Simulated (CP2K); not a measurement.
**CH6O2SeSi (SMILES O[SiH2]C(O)[SeH]) at PM6**

What is the vertical ionisation energy of CH6O2SeSi at PM6? 

Program for the calculation: CP2K 2026.2.

4 further runs of the same task are left out: 1 that didn't finish, 3 set aside as unsound or not needed.

### Step 1. The molecule

CH6O2SeSi has 11 atoms, charge 0, and is taken as a singlet. SMILES: `O[SiH2]C(O)[SeH]`. Geometry: a rough force-field guess. This is one conformer, not always the lowest.

Bond lengths: O1–Si2 1.660 Å, Si2–C3 1.865 Å, C3–O4 1.505 Å, C3–Se5 1.950 Å, O1–H6 1.056 Å, Si2–H7 1.474 Å, Si2–H8 1.477 Å, C3–H9 1.127 Å, O4–H10 0.941 Å, Se5–H11 1.529 Å. Some angles: O1–Si2–C3 109.7°, Si2–C3–O4 109.0°, Si2–C3–Se5 110.4°, O4–C3–Se5 108.7°, O1–Si2–H7 109.4°, O1–Si2–H8 111.3°, C3–Si2–H7 109.2°, C3–Si2–H8 108.3°, Si2–O1–H6 105.5°, Si2–C3–H9 108.2°.

### Step 2. Energy and forces at PM6

The input, molecule.xyz:

```xyz
11

O     -2.156000    -0.522700     0.503300
Si    -0.528600    -0.607800     0.821300
C      0.391400     0.582800    -0.280600
O      1.862600     0.493900     0.023900
Se     0.111500     0.130000    -2.156700
H     -2.441400     0.463900     0.749900
H     -0.049700    -1.977800     0.561100
H     -0.238300    -0.258800     2.227100
H      0.062300     1.628800    -0.021800
H      2.233700     1.223600    -0.441000
H      0.818000    -1.213000    -1.965900
```

The input, gas.inp:

```
&FORCE_EVAL
  METHOD Quickstep
  &DFT
    CHARGE 0
    MULTIPLICITY 1
    ! Quickstep
    &QS
      METHOD PM6
      EPS_DEFAULT 1.0E-10
      &SE
        &COULOMB
          CUTOFF [angstrom] 50
          RC_RANGE [angstrom] 0
        &END
        &EXCHANGE
          CUTOFF [angstrom] 50
          RC_RANGE [angstrom] 0
        &END
      &END
    &END
    ! cluster boundary conditions
    &POISSON
      PERIODIC NONE
      POISSON_SOLVER ANALYTIC
    &END
    &SCF
      SCF_GUESS ATOMIC
      EPS_SCF 1.0E-06
      MAX_SCF 30
      &OT ON
        MINIMIZER DIIS
        PRECONDITIONER FULL_ALL
      &END
      &OUTER_SCF
        EPS_SCF 1.0E-06
        MAX_SCF 5
      &END
    &END
    ! extra output
    &PRINT
      &MOMENTS
        PERIODIC F
        REFERENCE COM
        MAX_MOMENT 1
      &END
      &MO_CUBES
        NLUMO 1
        NHOMO -1
        WRITE_CUBE F
      &END
      &HIRSHFELD OFF
      &END
    &END
  &END
  &SUBSYS
    ! vacuum box
    &CELL
      ABC [angstrom] 20.7 19.6 20.4
      PERIODIC NONE
    &END
    &TOPOLOGY
      COORD_FILE_NAME molecule.xyz
      COORD_FILE_FORMAT XYZ
      &CENTER_COORDINATES
      &END
    &END
  &END
  ! extra output
  &PRINT
    &FORCES ON
    &END
  &END
&END

&GLOBAL
  PROJECT_NAME gas
  RUN_TYPE ENERGY_FORCE
  PRINT_LEVEL MEDIUM
&END
```

Command:

```bash
$ OMP_NUM_THREADS=1 cp2k.psmp -i gas.inp -o gas.out
```

Log:

```text
CP2K| version string:                                       CP2K version 2026.2
[...]
 GLOBAL| Method name                                                        CP2K
[...]
 GLOBAL| Run type                                                   ENERGY_FORCE
[...]
                             - Atoms:                                         11
[...]
                             - Spherical basis functions:                     31
[...]
 Number of electrons:                                                         32
[...]
     1 OT DIIS     0.15E+00    0.0     0.31701961       -31.4617315234 -3.15E+01
[...]
     8 OT DIIS     0.15E+00    0.0     0.00000091       -36.8257232212 -5.18E-10
  *** SCF run converged in     8 steps ***
  Core-core repulsion energy [eV]:                           2117.18396221205512
  Core Hamiltonian energy [eV]:                             -1631.28546979141083
  Two-electron integral energy [eV]:                        -2975.95476557785787
  Electronic energy [eV]:                                   -3119.26285258033977
  Total energy [eV]:                                        -1002.07889036828465
  Atomic reference energy [eV]:                               997.82737798605228
  Heat of formation [kcal/mol]:                               -98.04221241624438
[...]
 SE_DIPOLE| Moment [Debye]          0.62749899      -2.22218578      -0.10488400
 SE_DIPOLE| Derivative [a.u.]       0.00000000       0.00000000       0.00000000
 *** WARNING in qs_scf_post_se.F:140 :: Printing of MO cube files not ***
 *** implemented for Semi-Empirical method.                           ***
 ENERGY| Total FORCE_EVAL ( QS ) energy [hartree]            -36.825723221330598
 FORCES| Atomic forces [hartree/bohr]
 FORCES|   Atom     x               y               z               |f|
 FORCES|      1 -9.03879756E-03  4.18465815E-02  1.36284097E-02   4.49284965E-02
 FORCES|      2  2.60739439E-02 -3.22071413E-02  1.39242132E-02   4.37153773E-02
 FORCES|      3  2.86680223E-02  7.55227469E-03  1.00762085E-02   3.13116964E-02
 FORCES|      4 -4.22259091E-02 -5.50038210E-03 -1.34465523E-03   4.26038695E-02
 FORCES|      5  8.74872583E-03 -1.83723515E-02 -2.50550033E-03   2.05027080E-02
 FORCES|      6 -8.88982695E-03 -3.01729848E-02 -1.05085937E-02   3.31642666E-02
 FORCES|      7 -6.91125639E-03  3.90350732E-03  5.57978819E-04   7.95702047E-03
 FORCES|      8 -7.68537542E-03  1.61205406E-03 -6.40381428E-03   1.01327465E-02
 FORCES|      9  4.21397977E-03 -1.45363777E-03 -6.52825655E-03   7.90498715E-03
 FORCES|     10  1.72684831E-02  1.44861850E-02 -6.06010833E-03   2.33404151E-02
 FORCES|     11 -1.02219895E-02  1.83058949E-02 -4.83588182E-03   2.15169843E-02
 FORCES| Sum     8.81239526E-16  5.06539255E-16  4.99600361E-16
 FORCES| Total atomic force                                       1.13259244E-15
[...]
```

Wall time 1.7 s (1 thread of Intel Xeon Platinum 8488C (Sapphire Rapids), shared host); peak memory 0.19 GiB.

### Step 3. The doublet cation, same level

molecule.xyz is that of step 2.

The input, job.inp:

```
&FORCE_EVAL
  METHOD QS
  &DFT
    CHARGE 1
    MULTIPLICITY 2
    UNRESTRICTED_KOHN_SHAM T
    &QS
      METHOD PM6
      EPS_DEFAULT 1.0E-10
      &SE
        &COULOMB
          CUTOFF [angstrom] 50
          RC_RANGE [angstrom] 0
        &END COULOMB
        &EXCHANGE
          CUTOFF [angstrom] 50
          RC_RANGE [angstrom] 0
        &END EXCHANGE
      &END SE
    &END QS
    &POISSON
      PERIODIC NONE
      POISSON_SOLVER ANALYTIC
    &END POISSON
    &SCF
      SCF_GUESS ATOMIC
      EPS_SCF 1.0E-06
      MAX_SCF 150
      &DIAGONALIZATION
        ALGORITHM STANDARD
      &END DIAGONALIZATION
      &MIXING
        METHOD DIRECT_P_MIXING
        ALPHA 0.4
      &END MIXING
    &END SCF
    &PRINT
      &MOMENTS
        PERIODIC F
        REFERENCE COM
        MAX_MOMENT 1
      &END MOMENTS
      &MO ON
        ENERGIES T
        OCCUPATION_NUMBERS T
        NDIGITS 6
        &EACH
          QS_SCF 0
        &END EACH
        ADD_LAST NUMERIC
      &END MO
      &HIRSHFELD OFF
      &END HIRSHFELD
    &END PRINT
  &END DFT
  &SUBSYS
    &CELL
      ABC 20.7 19.6 20.4
      PERIODIC NONE
    &END CELL
    &TOPOLOGY
      COORD_FILE_NAME molecule.xyz
      COORD_FILE_FORMAT XYZ
      &CENTER_COORDINATES
      &END CENTER_COORDINATES
    &END TOPOLOGY
  &END SUBSYS
  &PRINT
    &FORCES ON
    &END FORCES
  &END PRINT
&END FORCE_EVAL

&GLOBAL
  PROJECT_NAME job
  RUN_TYPE ENERGY_FORCE
  PRINT_LEVEL MEDIUM
&END GLOBAL
```

Command:

```bash
$ OMP_NUM_THREADS=1 cp2k.psmp -i job.inp > job.out 2>&1
```

Log:

```text
CP2K| version string:                                       CP2K version 2026.2
[...]
 GLOBAL| Method name                                                        CP2K
[...]
 GLOBAL| Run type                                                   ENERGY_FORCE
[...]
                             - Atoms:                                         11
[...]
                             - Spherical basis functions:                     31
[...]
 Number of electrons:                                                         16
[...]
     1 P_Mix/Diag. 0.40E+00    0.0     0.56065022       -29.8514283184 -2.99E+01
[...]
    23 DIIS/Diag.  0.18E-06    0.0     0.00000038       -36.5159870973 -3.67E-12
  *** SCF run converged in    23 steps ***
  Core-core repulsion energy [eV]:                           2117.18396221205512
  Core Hamiltonian energy [eV]:                             -1599.29021551196911
  Two-electron integral energy [eV]:                        -3023.08857701308125
  Electronic energy [eV]:                                   -3110.83450401850996
  Total energy [eV]:                                         -993.65054180645461
  Atomic reference energy [eV]:                               997.82737798605228
  Heat of formation [kcal/mol]:                                96.32013813704738
[...]
 SE_DIPOLE| Moment [Debye]         -0.58267396      -2.63136537       2.99941849
 SE_DIPOLE| Derivative [a.u.]       0.00000000       0.00000000       0.00000000
 ENERGY| Total FORCE_EVAL ( QS ) energy [hartree]            -36.515987097328917
 FORCES| Atomic forces [hartree/bohr]
 FORCES|   Atom     x               y               z               |f|
 FORCES|      1 -5.86968954E-04  4.29503297E-02  5.30067023E-03   4.32801624E-02
 FORCES|      2  1.18191799E-02 -4.47829217E-02  3.99421589E-02   6.11602742E-02
 FORCES|      3  4.41813933E-02  1.65845062E-02 -7.54067663E-03   4.77901995E-02
 FORCES|      4 -5.36006158E-02 -1.46670481E-02 -4.94649515E-03   5.57908247E-02
 FORCES|      5  5.49528654E-03 -1.69343405E-02 -1.31360310E-03   1.78520480E-02
 FORCES|      6 -1.33164640E-02 -2.87385836E-02 -6.79745846E-03   3.23950589E-02
 FORCES|      7 -6.08197368E-03  5.81228865E-03 -4.02591274E-03   9.32636459E-03
 FORCES|      8 -5.25668582E-03  3.90875059E-03 -7.88190409E-03   1.02486823E-02
 FORCES|      9  2.86776905E-03  6.12054815E-04 -3.36025251E-03   4.45982145E-03
 FORCES|     10  1.96396646E-02  2.05641199E-02 -4.05733567E-03   2.87238824E-02
 FORCES|     11 -5.16058516E-03  1.46908441E-02 -5.31919076E-03   1.64543712E-02
 FORCES| Sum    -1.23165367E-15  3.46944695E-16 -4.16333634E-17
 FORCES| Total atomic force                                       1.28026353E-15
[...]
```

Run time: 1.2 s. Hardware: 1 thread of Intel Xeon Platinum 8488C (Sapphire Rapids), shared host; peak memory 0.19 GiB.

### Step 4. Results

At PM6:

| quantity | value |
| --- | --- |
| singlet CH6O2SeSi: total energy | -36.82572 Eh |
| singlet CH6O2SeSi: dipole moment | 2.31 D |
| singlet CH6O2SeSi: heat of formation at this unrelaxed shape | -98.0 kcal/mol |
| singlet CH6O2SeSi: largest force on an atom | 2.310 eV/Å |
| doublet cation: total energy | -36.51599 Eh |
| doublet cation: HOMO energy (highest over α and β) | -14.64 eV |
| doublet cation: heat of formation at this unrelaxed shape | 96.3 kcal/mol |
| doublet cation: largest force on an atom | 3.145 eV/Å |
| vertical ionisation energy (to the doublet cation) | 8.428 eV |

**Reading.** The vertical ionisation energy comes to 8.43 eV (813 kJ/mol). The largest force (singlet CH6O2SeSi) is 2.31 eV/Å: the shape isn't a stationary point for this species at this level.
